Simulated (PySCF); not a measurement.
# C₄H₅FGe: core binding energies at several levels of theory, part 2 of 4

PySCF 2.14.0. Atoms count from 0.

**5. X-ray photoelectron lines: PBE0, X2C**

The job: settings as JSON, then the geometry in Å.

```
{"job": {"kind": "xps", "xc": "PBE0"}, "charge": 0, "multiplicity": 1}
F     -2.231466     1.389789    -0.612228
C     -1.132781     0.699272    -0.336376
C      0.059615     1.265860    -0.084046
C      1.160810     0.328394     0.204595
C      0.919268    -0.999704     0.197349
Ge    -0.954978    -1.253811    -0.224821
H      0.214404     2.348430    -0.088871
H      2.152974     0.740647     0.419734
H      1.690087    -1.743088     0.405120
H     -1.809774    -1.869106     0.893171
H     -1.244981    -1.957754    -1.558740
```

Method: delta-SCF UKS PBE0, pcX-2 on the ionised atom, pcseg-1 elsewhere, spin-free X2C.

Output:

```text
ground state, core basis on atom 0 (F), 153 functions
  cycle   1  E = -2348.77037076  |g| = 4.88e-01
  cycle   2  E = -2348.72668507  |g| = 6.78e-01
  cycle   3  E = -2348.81530426  |g| = 9.07e-02
  cycle   4  E = -2348.81717969  |g| = 4.64e-02
  cycle   5  E = -2348.81769019  |g| = 1.04e-02
  cycle   6  E = -2348.81770488  |g| = 4.26e-03
  cycle   7  E = -2348.81770981  |g| = 3.39e-04
  E(ground) = -2348.82067151 Eh
hole in F 1s of atom 0
  cycle   1  E = -2322.46901678  |g| = 2.60e+00
  cycle   2  E = -2322.34385579  |g| = 2.13e+00
  cycle   3  E = -2323.22395772  |g| = 5.55e-01
  cycle   4  E = -2323.26647723  |g| = 4.70e-01
  cycle   5  E = -2323.38596478  |g| = 3.35e-02
  cycle   6  E = -2323.38597356  |g| = 3.10e-02
  cycle   7  E = -2323.38648246  |g| = 7.88e-03
  cycle   8  E = -2323.38651535  |g| = 1.62e-03
  cycle   9  E = -2323.38651715  |g| = 4.68e-04
  E(ion) = -2323.38944505 Eh   <S^2> = 0.7556   hole on atom = 1.000   binding energy = 692.019 eV
ground state, core basis on atom 1 (C), 153 functions
  cycle   1  E = -2348.77292716  |g| = 9.70e-02
  cycle   2  E = -2348.77156635  |g| = 1.20e-01
  cycle   3  E = -2348.77389195  |g| = 1.55e-02
  cycle   4  E = -2348.77392695  |g| = 5.19e-03
  cycle   5  E = -2348.77393717  |g| = 5.93e-04
  cycle   6  E = -2348.77393580  |g| = 1.13e-04
  E(ground) = -2348.77652232 Eh
hole in C 1s of atom 1
  cycle   1  E = -2337.46803382  |g| = 1.52e+00
  cycle   2  E = -2336.32876866  |g| = 2.13e+00
  cycle   3  E = -2337.96186771  |g| = 4.33e-01
  cycle   4  E = -2338.00590751  |g| = 3.00e-01
  cycle   5  E = -2338.05445320  |g| = 9.46e-02
  cycle   6  E = -2338.05858783  |g| = 2.28e-02
  cycle   7  E = -2338.05893214  |g| = 6.37e-03
  cycle   8  E = -2338.05901963  |g| = 4.27e-03
  cycle   9  E = -2338.05906562  |g| = 3.06e-03
  cycle  10  E = -2338.05911775  |g| = 1.94e-03
  cycle  11  E = -2338.05912408  |g| = 7.16e-04
  cycle  12  E = -2338.05912737  |g| = 3.46e-04
  E(ion) = -2338.06180303 Eh   <S^2> = 0.8078   hole on atom = 1.000   binding energy = 291.562 eV
ground state, core basis on atom 2 (C), 153 functions
  cycle   1  E = -2348.76856512  |g| = 6.44e-02
  cycle   2  E = -2348.76814363  |g| = 5.05e-02
  cycle   3  E = -2348.76847951  |g| = 3.38e-02
  cycle   4  E = -2348.76877551  |g| = 4.71e-03
  cycle   5  E = -2348.76878070  |g| = 6.85e-04
  cycle   6  E = -2348.76877986  |g| = 1.23e-04
  E(ground) = -2348.77174532 Eh
hole in C 1s of atom 2
  cycle   1  E = -2337.53460743  |g| = 1.52e+00
  cycle   2  E = -2336.81090722  |g| = 1.85e+00
  cycle   3  E = -2338.02054820  |g| = 4.37e-01
  cycle   4  E = -2338.07221333  |g| = 2.83e-01
  cycle   5  E = -2338.10650722  |g| = 5.00e-02
  cycle   6  E = -2338.10745908  |g| = 2.08e-02
  cycle   7  E = -2338.10771146  |g| = 5.16e-03
  cycle   8  E = -2338.10776114  |g| = 2.98e-03
  cycle   9  E = -2338.10779191  |g| = 2.23e-03
  cycle  10  E = -2338.10780573  |g| = 1.16e-03
  cycle  11  E = -2338.10780932  |g| = 6.93e-04
  cycle  12  E = -2338.10780999  |g| = 3.03e-04
  E(ion) = -2338.11077681 Eh   <S^2> = 0.7844   hole on atom = 1.000   binding energy = 290.100 eV
ground state, core basis on atom 3 (C), 153 functions
  cycle   1  E = -2348.76807476  |g| = 6.07e-02
  cycle   2  E = -2348.76804071  |g| = 2.39e-02
  cycle   3  E = -2348.76807838  |g| = 2.04e-02
  cycle   4  E = -2348.76817309  |g| = 2.94e-03
  cycle   5  E = -2348.76817389  |g| = 3.79e-04
  E(ground) = -2348.77092422 Eh
hole in C 1s of atom 3
  cycle   1  E = -2337.52095850  |g| = 1.52e+00
  cycle   2  E = -2336.75764108  |g| = 1.85e+00
  cycle   3  E = -2338.02071204  |g| = 3.81e-01
  cycle   4  E = -2338.06462309  |g| = 2.47e-01
  cycle   5  E = -2338.09324188  |g| = 5.68e-02
  cycle   6  E = -2338.09477453  |g| = 1.20e-02
  cycle   7  E = -2338.09489955  |g| = 8.40e-03
  cycle   8  E = -2338.09501758  |g| = 4.19e-03
  cycle   9  E = -2338.09512954  |g| = 2.97e-03
  cycle  10  E = -2338.09519120  |g| = 2.21e-03
  cycle  11  E = -2338.09520372  |g| = 9.29e-04
  cycle  12  E = -2338.09520716  |g| = 3.46e-04
  E(ion) = -2338.09806718 Eh   <S^2> = 0.8155   hole on atom = 1.000   binding energy = 290.423 eV
ground state, core basis on atom 4 (C), 153 functions
  cycle   1  E = -2348.76827884  |g| = 6.11e-02
  cycle   2  E = -2348.76798811  |g| = 4.02e-02
  cycle   3  E = -2348.76806735  |g| = 3.60e-02
  cycle   4  E = -2348.76840968  |g| = 1.56e-03
  cycle   5  E = -2348.76841019  |g| = 3.77e-04
  E(ground) = -2348.77127485 Eh
hole in C 1s of atom 4
  cycle   1  E = -2337.53968314  |g| = 1.52e+00
  cycle   2  E = -2336.62576964  |g| = 1.94e+00
  cycle   3  E = -2338.03167256  |g| = 4.33e-01
  cycle   4  E = -2338.08402848  |g| = 2.95e-01
  cycle   5  E = -2338.13056028  |g| = 7.70e-02
  cycle   6  E = -2338.13321414  |g| = 2.24e-02
  cycle   7  E = -2338.13351640  |g| = 5.24e-03
  cycle   8  E = -2338.13355482  |g| = 3.09e-03
  cycle   9  E = -2338.13356967  |g| = 2.16e-03
  cycle  10  E = -2338.13358350  |g| = 8.13e-04
  cycle  11  E = -2338.13358478  |g| = 4.41e-04
  E(ion) = -2338.13648089 Eh   <S^2> = 0.7832   hole on atom = 1.000   binding energy = 289.387 eV
```

Wall time 84 s (1 thread of Arm Neoverse N1, shared host); peak memory 0.63 GiB.

Binding energies by hole, beside the orbital energy of the ground state; the difference holds orbital relaxation and, for a density functional, its self-interaction error:

| hole | stands for | environment | ΔSCF (eV) | −ε (eV) | ⟨S²⟩ |
| --- | --- | --- | --- | --- | --- |
| F1s on F0 | F0 | vinylic fluorine | 692.02 | 675.2 | 0.756 |
| C1s on C1 | C1 | fully substituted alkene carbon | 291.56 | 280.7 | 0.808 |
| C1s on C2 | C2 | alkene CH | 290.10 | 278.7 | 0.784 |
| C1s on C3 | C3 | alkene CH | 290.42 | 279.1 | 0.815 |
| C1s on C4 | C4 | alkene CH | 289.39 | 278.6 | 0.783 |

**6. Core-electron binding energies: PBE, X2C**

Same as in step 5 but for these lines:

```diff
@@ -1,2 +1,2 @@
-{"job": {"kind": "xps", "xc": "PBE0"}, "charge": 0, "multiplicity": 1}
+{"job": {"kind": "xps", "xc": "PBE"}, "charge": 0, "multiplicity": 1}
 F     -2.231466     1.389789    -0.612228
```

Method: delta-SCF UKS PBE, pcX-2 on the ionised atom, pcseg-1 elsewhere, spin-free X2C.

Output:

```text
ground state, core basis on atom 0 (F), 153 functions
  cycle   1  E = -2348.69188578  |g| = 5.79e-01
  cycle   2  E = -2348.49885973  |g| = 1.03e+00
  cycle   3  E = -2348.74198315  |g| = 2.77e-01
  cycle   4  E = -2348.76477451  |g| = 7.11e-02
  cycle   5  E = -2348.76572970  |g| = 2.79e-02
  cycle   6  E = -2348.76586858  |g| = 1.06e-02
  cycle   7  E = -2348.76589269  |g| = 4.59e-03
  cycle   8  E = -2348.76589822  |g| = 9.27e-04
  cycle   9  E = -2348.76590031  |g| = 2.31e-04
  E(ground) = -2348.76998272 Eh
hole in F 1s of atom 0
  cycle   1  E = -2322.42124897  |g| = 2.62e+00
  cycle   2  E = -2320.03848927  |g| = 2.96e+00
  cycle   3  E = -2321.34160177  |g| = 1.72e+00
  cycle   4  E = -2323.05083638  |g| = 6.99e-01
  cycle   5  E = -2323.19920962  |g| = 4.99e-01
  cycle   6  E = -2323.30204688  |g| = 2.75e-01
  cycle   7  E = -2323.34178095  |g| = 4.57e-02
  cycle   8  E = -2323.34278460  |g| = 2.45e-02
  cycle   9  E = -2323.34306257  |g| = 8.34e-03
  cycle  10  E = -2323.34309907  |g| = 1.67e-03
  cycle  11  E = -2323.34310156  |g| = 3.40e-04
  E(ion) = -2323.34712317 Eh   <S^2> = 0.7545   hole on atom = 1.000   binding energy = 691.791 eV
ground state, core basis on atom 1 (C), 153 functions
  cycle   1  E = -2348.72090451  |g| = 1.08e-01
  cycle   2  E = -2348.71708858  |g| = 1.68e-01
  cycle   3  E = -2348.72178628  |g| = 3.14e-02
  cycle   4  E = -2348.72178582  |g| = 2.64e-02
  cycle   5  E = -2348.72198969  |g| = 1.71e-03
  cycle   6  E = -2348.72199138  |g| = 6.88e-04
  cycle   7  E = -2348.72198759  |g| = 2.56e-04
  E(ground) = -2348.72559359 Eh
hole in C 1s of atom 1
  cycle   1  E = -2337.43395026  |g| = 1.53e+00
  cycle   2  E = -2332.37181240  |g| = 3.23e+00
  cycle   3  E = -2335.70648451  |g| = 2.06e+00
  cycle   4  E = -2337.92300955  |g| = 5.12e-01
  cycle   5  E = -2337.90782601  |g| = 4.74e-01
  cycle   6  E = -2337.99866801  |g| = 2.11e-01
  cycle   7  E = -2338.02113301  |g| = 6.77e-02
  cycle   8  E = -2338.02317382  |g| = 2.58e-02
  cycle   9  E = -2338.02353647  |g| = 5.03e-03
  cycle  10  E = -2338.02354584  |g| = 3.34e-03
  cycle  11  E = -2338.02355320  |g| = 9.67e-04
  cycle  12  E = -2338.02355358  |g| = 3.53e-04
  E(ion) = -2338.02725511 Eh   <S^2> = 0.7806   hole on atom = 1.000   binding energy = 291.117 eV
ground state, core basis on atom 2 (C), 153 functions
  cycle   1  E = -2348.71694836  |g| = 8.01e-02
  cycle   2  E = -2348.71504683  |g| = 9.18e-02
  cycle   3  E = -2348.71590290  |g| = 6.87e-02
  cycle   4  E = -2348.71713285  |g| = 2.39e-02
  cycle   5  E = -2348.71725766  |g| = 3.78e-03
  cycle   6  E = -2348.71725832  |g| = 1.39e-03
  cycle   7  E = -2348.71726133  |g| = 3.20e-04
  E(ground) = -2348.72134647 Eh
hole in C 1s of atom 2
  cycle   1  E = -2337.49848216  |g| = 1.53e+00
  cycle   2  E = -2335.78255795  |g| = 2.39e+00
  cycle   3  E = -2337.85231712  |g| = 6.40e-01
  cycle   4  E = -2337.88178458  |g| = 6.09e-01
  cycle   5  E = -2338.06159260  |g| = 1.45e-01
  cycle   6  E = -2338.06815544  |g| = 8.95e-02
  cycle   7  E = -2338.07241734  |g| = 1.37e-02
  cycle   8  E = -2338.07253568  |g| = 4.66e-03
  cycle   9  E = -2338.07254930  |g| = 1.35e-03
  cycle  10  E = -2338.07255047  |g| = 5.60e-04
  cycle  11  E = -2338.07255176  |g| = 2.88e-04
  E(ion) = -2338.07662684 Eh   <S^2> = 0.7704   hole on atom = 1.000   binding energy = 289.658 eV
ground state, core basis on atom 3 (C), 153 functions
  cycle   1  E = -2348.71681689  |g| = 7.49e-02
  cycle   2  E = -2348.71652568  |g| = 4.09e-02
  cycle   3  E = -2348.71619644  |g| = 5.36e-02
  cycle   4  E = -2348.71683767  |g| = 1.80e-02
  cycle   5  E = -2348.71693460  |g| = 1.61e-03
  cycle   6  E = -2348.71693670  |g| = 7.32e-04
  cycle   7  E = -2348.71693593  |g| = 1.98e-04
  E(ground) = -2348.72072405 Eh
hole in C 1s of atom 3
  cycle   1  E = -2337.48648727  |g| = 1.53e+00
  cycle   2  E = -2335.60627534  |g| = 2.39e+00
  cycle   3  E = -2337.81829201  |g| = 6.14e-01
  cycle   4  E = -2337.72564387  |g| = 7.61e-01
  cycle   5  E = -2338.02292592  |g| = 2.48e-01
  cycle   6  E = -2338.05386554  |g| = 1.13e-01
  cycle   7  E = -2338.06000948  |g| = 4.51e-02
  cycle   8  E = -2338.06099884  |g| = 1.38e-02
  cycle   9  E = -2338.06109237  |g| = 4.12e-03
  cycle  10  E = -2338.06110208  |g| = 2.17e-03
  cycle  11  E = -2338.06110779  |g| = 8.18e-04
  cycle  12  E = -2338.06111025  |g| = 3.53e-04
  E(ion) = -2338.06504054 Eh   <S^2> = 0.7784   hole on atom = 1.000   binding energy = 289.956 eV
ground state, core basis on atom 4 (C), 153 functions
  cycle   1  E = -2348.71687293  |g| = 7.56e-02
  cycle   2  E = -2348.71554575  |g| = 7.34e-02
  cycle   3  E = -2348.71537850  |g| = 7.64e-02
  cycle   4  E = -2348.71701919  |g| = 1.11e-02
  cycle   5  E = -2348.71705255  |g| = 1.82e-03
  cycle   6  E = -2348.71705318  |g| = 7.06e-04
  cycle   7  E = -2348.71705297  |g| = 1.95e-04
  E(ground) = -2348.72099489 Eh
hole in C 1s of atom 4
  cycle   1  E = -2337.50354158  |g| = 1.53e+00
  cycle   2  E = -2335.63281987  |g| = 2.41e+00
  cycle   3  E = -2337.85648310  |g| = 6.59e-01
  cycle   4  E = -2337.87151059  |g| = 6.33e-01
  cycle   5  E = -2338.08648139  |g| = 1.48e-01
  cycle   6  E = -2338.09389641  |g| = 7.97e-02
  cycle   7  E = -2338.09719326  |g| = 1.83e-02
  cycle   8  E = -2338.09736104  |g| = 8.09e-03
  cycle   9  E = -2338.09738715  |g| = 1.60e-03
  cycle  10  E = -2338.09738957  |g| = 6.32e-04
  cycle  11  E = -2338.09738945  |g| = 4.26e-04
  E(ion) = -2338.10137842 Eh   <S^2> = 0.7721   hole on atom = 1.000   binding energy = 288.974 eV
```

Run time: 38 s. Hardware: 1 thread of Arm Neoverse N1, shared host; peak memory 0.52 GiB.

Binding energies by hole, beside the orbital energy of the ground state; the difference holds orbital relaxation and, for a density functional, its self-interaction error:

| hole | stands for | environment | ΔSCF (eV) | −ε (eV) | ⟨S²⟩ |
| --- | --- | --- | --- | --- | --- |
| F1s on F0 | F0 | vinylic fluorine | 691.79 | 661.2 | 0.754 |
| C1s on C1 | C1 | fully substituted alkene carbon | 291.12 | 271.3 | 0.781 |
| C1s on C2 | C2 | alkene CH | 289.66 | 269.4 | 0.770 |
| C1s on C3 | C3 | alkene CH | 289.96 | 269.7 | 0.778 |
| C1s on C4 | C4 | alkene CH | 288.97 | 269.2 | 0.772 |

[end of part 2 of 4]
